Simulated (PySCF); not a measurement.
**LiTe: spin, charge, geometry and surroundings**

Aim: change spin, charge, geometry, field or solvent of LiTe, one at a time, and compare with the base run.

The runs use PySCF 2.14.0; each script names its method and basis.

2 further runs of the same task are left out: 1 for a known fault of the program, 1 that didn't finish.

## 1. Starting geometry

LiTe: 2 atoms, charge 0, spin multiplicity 2.

Bond lengths: Li1–Te2 2.423 Å.

## 2. The run that the others are compared with

Input file input.py:

```python
from pyscf import gto, scf

mol = gto.M(
    atom='Li 0 0 0; Te 0 0 2.423',
    basis='x2c-svpall',
    charge=0,
    spin=1,
    verbose=4,
)
mf = scf.UHF(mol)
mf = mf.sfx2c1e()
mf.kernel()
mf.dip_moment()
print('orbital energies (hartree):', [e[max(0, n-3):n+3].round(4) for e, n in zip(mf.mo_energy, mol.nelec)])
```

Started as:

```sh
OMP_NUM_THREADS=1 python input.py
```

Its log is not repeated here.

Base result: E(SCF) = -6797.768508 Eh, 10 cycles, ⟨S²⟩ = 0.757, μ = 7.16 D.

The bond length is a typed value, not an optimised one.

## 3. Electric field 0.005 a.u.

Run 1 changes electric field: none → 0.005 a.u.

Changes to input.py since step 2:

```diff
@@ -11,2 +11,7 @@
 mf = mf.sfx2c1e()
+field = 0.005  # electric field along z, atomic units
+h = mf.get_hcore() + field*mol.intor('int1e_r')[2]
+mf.get_hcore = lambda *args: h
+e_nuc = mol.energy_nuc() - field*mol.atom_charges() @ mol.atom_coords()[:, 2]
+mf.energy_nuc = lambda *args: e_nuc
 mf.kernel()
```

Started as:

```sh
OMP_NUM_THREADS=1 python input.py
```

The log of the run:

```text
PySCF version 2.14.0

[INPUT] verbose = 4
[INPUT] num. atoms = 2
[INPUT] num. electrons = 55
[INPUT] charge = 0
[INPUT] spin (= nelec alpha-beta = 2S) = 1
[INPUT] symmetry False subgroup None
[INPUT] Mole.unit = angstrom
[INPUT] Symbol           X                Y                Z      unit          X                Y                Z       unit  Magmom
[INPUT]  1 Li     0.000000000000   0.000000000000   0.000000000000 AA    0.000000000000   0.000000000000   0.000000000000 Bohr   0.0
[INPUT]  2 Te     0.000000000000   0.000000000000   2.423000000000 AA    0.000000000000   0.000000000000   4.578806399821 Bohr   0.0

nuclear repulsion = 34.0700144050846
number of shells = 5
number of NR pGTOs = 121
number of NR cGTOs = 45
basis = x2c-svpall
ecp = {}

******** <class 'pyscf.x2c.sfx2c1e.sfX2C1eUHF'> ********
method = sfX2C1eUHF
initial guess = minao
damping factor = 0
level_shift factor = 0
DIIS = <class 'pyscf.scf.diis.CDIIS'>
diis_start_cycle = 1
diis_space = 8
diis_damp = 0
SCF conv_tol = 1e-09
SCF conv_tol_grad = None
SCF max_cycles = 50
direct_scf = True
direct_scf_tol = 1e-13
number electrons alpha = 28  beta = 27

******** <class 'pyscf.x2c.sfx2c1e.SpinFreeX2CHelper'> ********
approx = 1e
xuncontract = 1
Set gradient conv threshold to 3.16228e-05
init E= -6797.49512416078
[... the frontier-level lines of each cycle are left out ...]

cycle= 1 E= -6797.74230275713  delta_E= -0.247  |g|= 0.107  |ddm|= 1.05
cycle= 2 E= -6797.75381975041  delta_E= -0.0115  |g|= 0.037  |ddm|= 0.339
cycle= 3 E= -6797.75489212255  delta_E= -0.00107  |g|= 0.00986  |ddm|= 0.0795
cycle= 4 E= -6797.75512207163  delta_E= -0.00023  |g|= 0.00266  |ddm|= 0.0325
cycle= 5 E= -6797.75515692559  delta_E= -3.49e-05  |g|= 0.00102  |ddm|= 0.0141
cycle= 6 E= -6797.7551628167  delta_E= -5.89e-06  |g|= 0.000298  |ddm|= 0.00743
cycle= 7 E= -6797.75516320952  delta_E= -3.93e-07  |g|= 0.00014  |ddm|= 0.00176
cycle= 8 E= -6797.75516332141  delta_E= -1.12e-07  |g|= 6.73e-05  |ddm|= 0.000967
cycle= 9 E= -6797.75516335461  delta_E= -3.32e-08  |g|= 1.8e-05  |ddm|= 0.000729
cycle= 10 E= -6797.75516335657  delta_E= -1.96e-09  |g|= 7.46e-06  |ddm|= 0.000166
cycle= 11 E= -6797.75516335688  delta_E= -3.11e-10  |g|= 2.97e-06  |ddm|= 6.38e-05
Extra cycle  E= -6797.7551633569  delta_E= -2.73e-11  |g|= 1.86e-06  |ddm|= 1.14e-05
converged SCF energy = -6797.7551633569  <S^2> = 0.75789087  2S+1 = 2.0078754
Dipole moment(X, Y, Z, Debye): -0.00000,  0.00000, -6.39160
orbital energies (hartree): [array([-0.3019, -0.2821, -0.2519, -0.0056,  0.095 ,  0.1096]), array([-0.633 , -0.2638, -0.2326, -0.0049,  0.0472,  0.0954])]
```

Wall time 1 s (1 thread of Intel Xeon Gold 6455B, shared host).

Result: E(SCF) = -6797.755163 Eh (+0.3631 eV from the base), 11 cycles, ⟨S²⟩ = 0.758, μ = 6.39 D.

## 4. Bond 2.35 Å

Run 2 changes bond length: 2.423 Å → 2.35 Å.

Changes to input.py since step 2:

```diff
@@ -3,3 +3,3 @@
 mol = gto.M(
-    atom='Li 0 0 0; Te 0 0 2.423',
+    atom='Li 0 0 0; Te 0 0 2.35',
     basis='x2c-svpall',
```

Started as:

```sh
OMP_NUM_THREADS=1 python input.py
```

The log of the run:

```text
[... 11 set-up lines left out, the same as in an earlier log ...]
[INPUT]  2 Te     0.000000000000   0.000000000000   2.350000000000 AA    0.000000000000   0.000000000000   4.440856392728 Bohr   0.0
[... 1 set-up line left out, the same as in an earlier log ...]
nuclear repulsion = 35.1283595334128
[... 26 set-up lines left out, the same as in an earlier log ...]
init E= -6797.51566219017
[... the frontier-level lines of each cycle are left out ...]

cycle= 1 E= -6797.75308003712  delta_E= -0.237  |g|= 0.111  |ddm|= 1.05
cycle= 2 E= -6797.76512875244  delta_E= -0.012  |g|= 0.0369  |ddm|= 0.346
cycle= 3 E= -6797.76619580828  delta_E= -0.00107  |g|= 0.00977  |ddm|= 0.0747
cycle= 4 E= -6797.76641182141  delta_E= -0.000216  |g|= 0.0024  |ddm|= 0.0308
cycle= 5 E= -6797.76643716046  delta_E= -2.53e-05  |g|= 0.000804  |ddm|= 0.0122
cycle= 6 E= -6797.76644026308  delta_E= -3.1e-06  |g|= 0.000214  |ddm|= 0.00527
cycle= 7 E= -6797.76644042247  delta_E= -1.59e-07  |g|= 8.39e-05  |ddm|= 0.00108
cycle= 8 E= -6797.76644045266  delta_E= -3.02e-08  |g|= 3.82e-05  |ddm|= 0.000425
cycle= 9 E= -6797.76644046117  delta_E= -8.51e-09  |g|= 9.4e-06  |ddm|= 0.000314
cycle= 10 E= -6797.76644046161  delta_E= -4.37e-10  |g|= 3.33e-06  |ddm|= 7.38e-05
Extra cycle  E= -6797.76644046163  delta_E= -2.36e-11  |g|= 2.01e-06  |ddm|= 1.38e-05
converged SCF energy = -6797.76644046163  <S^2> = 0.75719851  2S+1 = 2.0071856
Dipole moment(X, Y, Z, Debye):  0.00000,  0.00000, -6.91866
orbital energies (hartree): [array([-3.224e-01, -3.032e-01, -2.724e-01,  1.000e-04,  9.740e-02,
        1.076e-01]), array([-0.6545, -0.2856, -0.2536,  0.001 ,  0.0303,  0.0981])]
```

Wall time 1 s (1 thread of Intel Xeon Gold 6455B, shared host).

This run: E(SCF) = -6797.766440 Eh (+0.0563 eV from the base), 10 cycles, ⟨S²⟩ = 0.757, μ = 6.92 D.

## 5. Quartet

Run 3 changes spin (2S): 1 → 3.

Changes to input.py since step 2:

```diff
@@ -6,3 +6,3 @@
     charge=0,
-    spin=1,
+    spin=3,
     verbose=4,
```

Started as:

```sh
OMP_NUM_THREADS=1 python input.py
```

The log of the run:

```text
[... 6 set-up lines left out, the same as in an earlier log ...]
[INPUT] spin (= nelec alpha-beta = 2S) = 3
[... 27 set-up lines left out, the same as in an earlier log ...]
number electrons alpha = 29  beta = 26
[... 5 set-up lines left out, the same as in an earlier log ...]
init E= -6797.49431599687
[... the frontier-level lines of each cycle are left out ...]

cycle= 1 E= -6797.67763509527  delta_E= -0.183  |g|= 0.106  |ddm|=  1.4
cycle= 2 E= -6797.69270980541  delta_E= -0.0151  |g|= 0.0348  |ddm|= 0.374
cycle= 3 E= -6797.69447102523  delta_E= -0.00176  |g|= 0.0111  |ddm|= 0.138
cycle= 4 E= -6797.69484064617  delta_E= -0.00037  |g|= 0.00392  |ddm|= 0.0753
cycle= 5 E= -6797.69492687489  delta_E= -8.62e-05  |g|= 0.0015  |ddm|= 0.0477
cycle= 6 E= -6797.69494235197  delta_E= -1.55e-05  |g|= 0.000259  |ddm|= 0.0277
cycle= 7 E= -6797.69494273358  delta_E= -3.82e-07  |g|= 3.73e-05  |ddm|= 0.00492
cycle= 8 E= -6797.69494273954  delta_E= -5.96e-09  |g|= 1.08e-05  |ddm|= 0.00061
cycle= 9 E= -6797.69494274002  delta_E= -4.84e-10  |g|= 2.43e-06  |ddm|= 0.000178
Extra cycle  E= -6797.69494274002  delta_E= -9.09e-13  |g|= 1.26e-06  |ddm|= 1.74e-05
converged SCF energy = -6797.69494274002  <S^2> = 3.7584586  2S+1 = 4.0042271
Dipole moment(X, Y, Z, Debye):  0.00000,  0.00000,  4.85889
orbital energies (hartree): [array([-0.4486, -0.4222, -0.1557,  0.0866,  0.0933,  0.0933]), array([-2.0189, -0.729 , -0.3839, -0.0517, -0.0517,  0.0357])]
```

Run time: 1 s. Hardware: 1 thread of Intel Xeon Gold 6455B, shared host.

Outcome: E(SCF) = -6797.694943 Eh (+2.0018 eV from the base), 9 cycles, ⟨S²⟩ = 3.758, μ = 4.86 D (reversed against the base).

This is not the lowest spin state: the same input with spin=1 ends 2.00 eV lower.

## 6. Bond 2.132 Å

Run 4 changes bond length: 2.423 Å → 2.132 Å.

Changes to input.py since step 2:

```diff
@@ -3,3 +3,3 @@
 mol = gto.M(
-    atom='Li 0 0 0; Te 0 0 2.423',
+    atom='Li 0 0 0; Te 0 0 2.132',
     basis='x2c-svpall',
```

Started as:

```sh
OMP_NUM_THREADS=1 python input.py
```

The log of the run:

```text
[... 11 set-up lines left out, the same as in an earlier log ...]
[INPUT]  2 Te     0.000000000000   0.000000000000   2.132000000000 AA    0.000000000000   0.000000000000   4.028896097573 Bohr   0.0
[... 1 set-up line left out, the same as in an earlier log ...]
nuclear repulsion = 38.7202837258537
[... 26 set-up lines left out, the same as in an earlier log ...]
init E= -6797.58971540081
[... the frontier-level lines of each cycle are left out ...]

cycle= 1 E= -6797.73490343016  delta_E= -0.145  |g|= 0.113  |ddm|= 1.06
cycle= 2 E= -6797.74705312399  delta_E= -0.0121  |g|= 0.0363  |ddm|= 0.342
cycle= 3 E= -6797.74821301555  delta_E= -0.00116  |g|= 0.0104  |ddm|= 0.0768
cycle= 4 E= -6797.74848346974  delta_E= -0.00027  |g|= 0.00273  |ddm|= 0.0347
cycle= 5 E= -6797.74851779055  delta_E= -3.43e-05  |g|= 0.000792  |ddm|= 0.0159
cycle= 6 E= -6797.74852062865  delta_E= -2.84e-06  |g|= 0.000191  |ddm|= 0.00531
cycle= 7 E= -6797.74852073926  delta_E= -1.11e-07  |g|= 7.09e-05  |ddm|= 0.000869
cycle= 8 E= -6797.74852075876  delta_E= -1.95e-08  |g|= 3.12e-05  |ddm|= 0.000306
cycle= 9 E= -6797.74852076388  delta_E= -5.13e-09  |g|= 8.08e-06  |ddm|= 0.000211
cycle= 10 E= -6797.74852076419  delta_E= -3.06e-10  |g|= 3.22e-06  |ddm|= 5.29e-05
Extra cycle  E= -6797.74852076422  delta_E= -3e-11  |g|= 2.03e-06  |ddm|= 1.38e-05
converged SCF energy = -6797.74852076422  <S^2> = 0.75677483  2S+1 = 2.0067634
Dipole moment(X, Y, Z, Debye): -0.00000,  0.00000, -6.21490
orbital energies (hartree): [array([-0.3315, -0.3096, -0.282 ,  0.0042,  0.1022,  0.115 ]), array([-0.6665, -0.2922, -0.2636,  0.0054,  0.0216,  0.1031])]
```

Run time: 1 s. Hardware: 1 thread of Intel Xeon Gold 6455B, shared host.

This run: E(SCF) = -6797.748521 Eh (+0.5439 eV from the base), 10 cycles, ⟨S²⟩ = 0.757, μ = 6.21 D.

## 7. Electric field 0.01 a.u.

Run 5 changes electric field: none → 0.01 a.u.

Changes to input.py since step 2:

```diff
@@ -11,2 +11,7 @@
 mf = mf.sfx2c1e()
+field = 0.01  # electric field along z, atomic units
+h = mf.get_hcore() + field*mol.intor('int1e_r')[2]
+mf.get_hcore = lambda *args: h
+e_nuc = mol.energy_nuc() - field*mol.atom_charges() @ mol.atom_coords()[:, 2]
+mf.energy_nuc = lambda *args: e_nuc
 mf.kernel()
```

Started as:

```sh
OMP_NUM_THREADS=1 python input.py
```

The log of the run:

```text
[... 40 set-up lines left out, the same as in an earlier log ...]
init E= -6797.49593232469
[... the frontier-level lines of each cycle are left out ...]

cycle= 1 E= -6797.73127319392  delta_E= -0.235  |g|= 0.103  |ddm|= 1.05
cycle= 2 E= -6797.74203906639  delta_E= -0.0108  |g|= 0.0363  |ddm|= 0.322
cycle= 3 E= -6797.74311725714  delta_E= -0.00108  |g|= 0.0101  |ddm|= 0.0845
cycle= 4 E= -6797.74337320143  delta_E= -0.000256  |g|= 0.00307  |ddm|= 0.0348
cycle= 5 E= -6797.74342573176  delta_E= -5.25e-05  |g|= 0.00133  |ddm|= 0.0177
cycle= 6 E= -6797.74343760681  delta_E= -1.19e-05  |g|= 0.000446  |ddm|= 0.0111
cycle= 7 E= -6797.74343876682  delta_E= -1.16e-06  |g|= 0.00024  |ddm|= 0.00321
cycle= 8 E= -6797.74343925171  delta_E= -4.85e-07  |g|= 0.000106  |ddm|= 0.00248
cycle= 9 E= -6797.74343935693  delta_E= -1.05e-07  |g|= 3.93e-05  |ddm|= 0.00135
cycle= 10 E= -6797.74343936932  delta_E= -1.24e-08  |g|= 1.9e-05  |ddm|= 0.000409
cycle= 11 E= -6797.7434393721  delta_E= -2.79e-09  |g|= 7.9e-06  |ddm|= 0.000187
cycle= 12 E= -6797.7434393725  delta_E= -3.99e-10  |g|= 2.99e-06  |ddm|= 7.54e-05
Extra cycle  E= -6797.74343937253  delta_E= -2.82e-11  |g|= 1.82e-06  |ddm|= 1.11e-05
converged SCF energy = -6797.74343937253  <S^2> = 0.75923972  2S+1 = 2.0092185
Dipole moment(X, Y, Z, Debye): -0.00000,  0.00000, -5.50364
orbital energies (hartree): [array([-0.2853, -0.2652, -0.2357, -0.0097,  0.0947,  0.1141]), array([-0.6164, -0.2456, -0.2155, -0.0093,  0.0596,  0.0947])]
```

It took 1 s on 1 thread of Intel Xeon Gold 6455B, shared host.

Result: E(SCF) = -6797.743439 Eh (+0.6822 eV from the base), 12 cycles, ⟨S²⟩ = 0.759, μ = 5.50 D.

## 8. Comparison

```
                      run  E(SCF) (hartree)  from base (eV)  cycles  gap, α spin (eV)  SCF dipole (D)
                     base      -6797.768508               0      10              7.30            7.16
electric field 0.005 a.u.      -6797.755163         +0.3631      11              6.70            6.39
              bond 2.35 Å      -6797.766440         +0.0563      10              7.42            6.92
                  quartet      -6797.694943         +2.0018       9              6.59            4.86
             bond 2.132 Å      -6797.748521         +0.5439      10              7.79            6.21
 electric field 0.01 a.u.      -6797.743439         +0.6822      12              6.15            5.50
```

Of the runs whose energies can be compared, “quartet” moves the SCF energy most (+2.002 eV). The quartet solution found lies 2.00 eV above the base doublet at this geometry and level.
